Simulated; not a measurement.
# RbZn4As3: one run, from forces to fields

The system is RbZn4As3, a cell made from a known one by a point change. Wanted, at the geometry given: gap or metal, charges, bonding, and the stress on the cell.

Method: DFT, r2SCAN, no spin polarisation, plane waves, PAW.

### Step 1. Geometry

Cell: a = 4.239 Å, b = 4.219 Å, c = 10.335 Å, α = 89.47°, β = 89.09°, γ = 86.18°. First neighbours, in Å: Rb1: 7 Zn at 3.44 to 3.92, 3 As at 3.64 to 3.96; Zn2: 2 Zn at 2.38 to 2.56, 1 As at 2.49; Zn3: 3 Zn at 2.45 to 2.82, 2 As at 2.55 to 2.69; Zn4: 4 As at 2.34 to 2.68; As5: 1 As at 2.16, 1 Zn at 2.68; Zn6: 4 Zn at 2.38 to 2.64; As7: 1 As at 2.16, 2 Zn at 2.34 to 2.63; As8: 4 Zn at 2.49 to 2.69, 1 As at 2.72.

The coordinates stand in the input below.

Its first density is an earlier solution for the same cell, read from a checkpoint.

### Step 2. Self-consistent run

input.yaml

```yaml
crystal:
  lattice:
    - [4.236343, 0.141016, 0.033036]
    - [0.141016, 4.216228, 0.018805]
    - [0.082008, 0.046681, 10.334331]
  atoms:
    - { symbol: Rb, position: [0.020162, 0.989889, 0.480573] }
    - { symbol: Zn, position: [0.005457, 0.514146, 0.170351] }
    - { symbol: Zn, position: [0.504294, 0.9871, 0.154526] }
    - { symbol: Zn, position: [0.984338, 0.516424, 0.843071] }
    - { symbol: As, position: [0.465529, 0.071037, 0.836524] }
    - { symbol: Zn, position: [0.525883, 0.509641, 0.292423] }
    - { symbol: As, position: [0.450718, 0.496795, 0.718215] }
    - { symbol: As, position: [0.990677, 0.951726, 0.006414] }
kpoints:
  mp_grid: { grid: [4, 4, 2], shift: [0.0, 0.0, 0.0] }
magnetization:
  spin_polarized: false
scf:
  occupations: { method: fermi_dirac }
  lower_state_search: "off"
  max_iter: 200
hamiltonian:
  pseudopotentials: { kind: paw }
  xc: r2scan
basis:
  ecutwfc: 500
  fft_grid_basis: typed
output:
  forces: true
  stress: true
  eigenvalues: true
  bader: true
  populations: true
  elf: true
  write_potential: true
  volumetric_format: npy
  dos:
    e_range: [-12, 8]
    de: 0.05
    projected: { site_lists: { As: [As], Rb: [Rb], Zn: [Zn] } }
checkpoint:
  read: saved_state
```

Output (excerpt; [...] marks lines left out):

```text
Warning: RAYON_NUM_THREADS=2 ignored (pool sized by the plan → 2); use --threads N
[...]
Pseudopotentials: kind: paw
Pseudopotential: Rb, paw, valence charge 9, recommended cutoff 500 eV (meta_gga), Rb.paw
Pseudopotential: Zn, paw, valence charge 12, recommended cutoff 500 eV (meta_gga), Zn.paw
Pseudopotential: As, paw, valence charge 15, recommended cutoff 500 eV (meta_gga), As.paw
Functional definition: r2SCAN
[...]
Crystal: 8 atoms, lattice volume = 184.365 Å³
Basis set: ecut = 500 eV, 4699 PW (Γ), exchange–correlation on 128×128×320 points (64 copies of the dense FFT grid, shifted against one another)
Bands: 62, of which v1, the nominal top of the filled ones, is band 51 counted from 1 (50 counted from 0)
Symmetry: 1 space group operations
Space group: P1 (ITA 1), of the structure as read, at distance tolerance 5.7e-5 Å
k-points: 20 of 32 (time reversal used)
[...]
SCF iter   1: F=-31172.889676 eV  HF=-31172.890555 eV  |F-HF|=8.79e-4  |Δ(HF+E_count)|=         —  Δρ=9.85e-4  dr2=5.37e-3  dr2_τ=2.02e-4  ethr=4.69e-6  ⟨swp⟩=2.2  Hψ=8070  notcnv=0
[...]
SCF iter   7: F=-31172.893755 eV  HF=-31172.893755 eV  |F-HF|=3.15e-8  |Δ(HF+E_count)|=   2.74e-7  Δρ=6.99e-6  dr2=9.68e-8  dr2_τ=1.43e-9  ethr=9.80e-11  ⟨swp⟩=9.0  Hψ=9745  notcnv=0
[...]
SCF converged after 7 iterations
Free energy (F): -31172.893755 eV
[...]
E sigma→0 (E₀):  -31172.837836 eV
Entropy (-TS):   -0.111837 eV (-13.980 meV/atom)
Fermi energy:    8.268648 eV
[...]
--- Forces (eV/Å), atoms counted from 1 ---
  atom   1  Rb    -0.10053525     0.09001574     0.27459038
  atom   2  Zn     0.63976477    -0.60017308     0.21217908
  atom   3  Zn    -0.35634418     0.47191455     0.48095435
  atom   4  Zn    -1.08906054     0.14330799     0.58754097
  atom   5  As     0.37799464    -2.58559938     1.79198464
  atom   6  Zn    -0.51976277    -0.42189383    -0.14003789
  atom   7  As     1.04636189     2.33926396    -3.34781543
  atom   8  As     0.00165602     0.56311003     0.14077102
[...]
--- Stress (GPa, compression-positive) ---
        3.957978      -0.549007      -2.407239
       -0.549007       7.206662      -3.465788
       -2.407239      -3.465788       5.148240
  P = ⅓ Tr σ = 5.4376 GPa (54.376 kbar)
--- Band table (eV; the first three rows and the last of 20) ---
[...]
--- Löwdin populations: 8 sites ---
  site symbol       q [e]
     0     Rb      8.5332
     1     Zn     11.3572
     2     Zn     11.2963
     3     Zn     10.8202
     4     As     15.1603
     5     Zn     11.5240
     6     As     15.6362
     7     As     16.0860
  spilling = 0.015555 (of n_electrons = 102.000000)
--- Bader charges: 8 sites ---
  site symbol  charge [e]  shift [e]
     0     Rb      0.7406     0.0000
     1     Zn      0.1476     0.0008
     2     Zn      0.1458     0.0015
     3     Zn      0.5131     0.0020
     4     As     -0.0882     0.0003
     5     Zn     -0.3429     0.0001
     6     As     -0.5488     0.0009
     7     As     -0.5671     0.0030
  estimated error of the sums over rays = 5.8e-4 e
```

It took 69 s on 2 threads of an Arm CPU, shared host; peak memory 0.81 GiB.

### Step 3. How far from equilibrium

Sizes of the largest forces and where they point against the nearest neighbour:

| atom | force (eV/Å) | nearest | distance (Å) | direction |
| --- | --- | --- | --- | --- |
| As7 | 4.216 | As5 | 2.16 | away from it |
| As5 | 3.169 | As7 | 2.16 | away from it |
| Zn4 | 1.246 | As7 | 2.34 | away from it |
| Zn2 | 0.903 | Zn6 | 2.38 | across |
| Zn3 | 0.762 | Zn6 | 2.45 | across |
| Zn6 | 0.684 | Zn2 | 2.38 | away from it |
| As8 | 0.580 | Zn2 | 2.49 | away from it |
| Rb1 | 0.306 | Zn6 | 3.44 | away from it |

Diagonalising the stress gives 0.86, 5.48, 9.98 GPa, so P = 5.44 GPa (positive in compression).

### Step 4. Density of states

States per cell by energy window, from dos.tsv and pdos.tsv (tetrahedra; eV from the Fermi level):

| from | to | total | As p | Zn s | Zn d |
| --- | --- | --- | --- | --- | --- |
| -4.5 | -4.0 | 1.12 | 0.73 | 0.22 | 0.07 |
| -4.0 | -3.5 | 1.37 | 0.87 | 0.26 | 0.06 |
| -3.5 | -3.0 | 1.34 | 0.85 | 0.28 | 0.06 |
| -3.0 | -2.5 | 1.71 | 1.14 | 0.30 | 0.06 |
| -2.5 | -2.0 | 1.43 | 0.78 | 0.34 | 0.04 |
| -2.0 | -1.5 | 1.03 | 0.65 | 0.17 | 0.03 |
| -1.5 | -1.0 | 0.80 | 0.37 | 0.21 | 0.01 |
| -1.0 | -0.5 | 1.03 | 0.43 | 0.28 | 0.02 |
| -0.5 | 0.0 | 2.00 | 0.64 | 0.54 | 0.02 |
| 0.0 | 0.5 | 1.44 | 0.63 | 0.16 | 0.01 |
| 0.5 | 1.0 | 1.88 | 0.89 | 0.23 | 0.01 |
| 1.0 | 1.5 | 0.79 | 0.32 | 0.13 | 0.01 |
| 1.5 | 2.0 | 1.94 | 0.65 | 0.32 | 0.01 |
| 2.0 | 2.5 | 1.66 | 0.42 | 0.24 | 0.01 |
| 2.5 | 3.0 | 1.40 | 0.36 | 0.13 | 0.01 |
| 3.0 | 3.5 | 2.14 | 0.51 | 0.21 | 0.01 |

### Step 5. How the electrons are shared

By element, from the tables in the log (a charge is positive for electrons lost):

| element | atoms | Bader charge (e) | Bader volume (Å³) | Löwdin charge (e) |
| --- | --- | --- | --- | --- |
| Rb | 1 | +0.74 | 29.7 | +0.47 |
| Zn | 4 | -0.34 to +0.51 | 15.3 to 26.4 | +0.48 to +1.18 |
| As | 3 | -0.57 to -0.09 | 22.3 to 30.9 | -1.09 to -0.16 |

Löwdin charges rest on a small set of atomic orbitals that misses 1.6 % of the electrons, so they need not add up to the cell's charge and can differ from Bader's even in sign.

### Step 6. Real-space fields

Maps in the plane spanned by a and b at height 0.843 along c (axes of the input's cell), one cell: a runs left to right (13 points from zero), b bottom to top (13 points), 86° apart. Inside the augmentation spheres the fields are the smooth ones.

Valence density. Ten steps from '0' (0.09 e/Å³) to '9' (39.50 e/Å³), finer at the low end (step k begins (100^(k/10) - 1)/99 of the way up):
```
0000134321000
0000011110000
0000000000000
2100000000012
6310000000125
9621000000138
9621000000137
4310011000013
1100111100001
0001133210000
0001367621000
0001379841000
0001268731000
```

ELF. Ten even steps from '0' (0.00) to '9' (0.70):
```
2237998998522
3223689986323
2221245542222
2222233322222
0123455443210
0023566653200
0023677763210
0123677764221
2225777764222
2246777776322
2367742488522
2368836389622
2258953599622
```

Atoms within 0.2 Å of the plane, in fractions of a and b: Zn at (0.98, 0.52), As at (0.47, 0.07).

Scans along the contacts give these minima of the density:

| contact | length (Å) | minimum at (fraction) | density (e/Å³) | ELF |
| --- | --- | --- | --- | --- |
| As5–As7 | 2.161 | 0.50 | 0.825 | 0.68 |
| Zn4–As7 | 2.341 | 0.47 | 0.499 | 0.46 |
| Zn2–Zn6 | 2.377 | 0.50 | 0.367 | 0.33 |
| Rb1–Zn6 | 3.441 | 0.50 | 0.068 | 0.07 |

### Step 7. Outcome

```
                                                 quantity                                             value
                                            largest force                                 4.216 eV/Å on As7
                                                 pressure                                           5.4 GPa
                                                character                                             metal
density of states, mean within 0.25 eV of the Fermi level                               3.7 per eV per cell
                                            Bader charges  Rb +0.74, Zn -0.34 to +0.51, As -0.57 to -0.09 e
```

What this shows: The cell is metallic; within 0.25 eV of the Fermi level the density of states averages 3.7 per eV per cell. Forces reach 4.2 eV/Å, so the geometry is far from rest and the levels are not those of the relaxed cell. Rb loses most charge (+0.74 e on average) and As gains most (-0.40 e). At 5.4 GPa the cell is compressed and would expand, and unequal principal stresses would change its shape. With forces up to 4.22 eV/Å (on As7), a relaxation would move the atoms. The geometry is far from any minimum; its shortest contact is 2.16 Å.

Limits of this run: the k mesh is coarse if the cell is a metal.
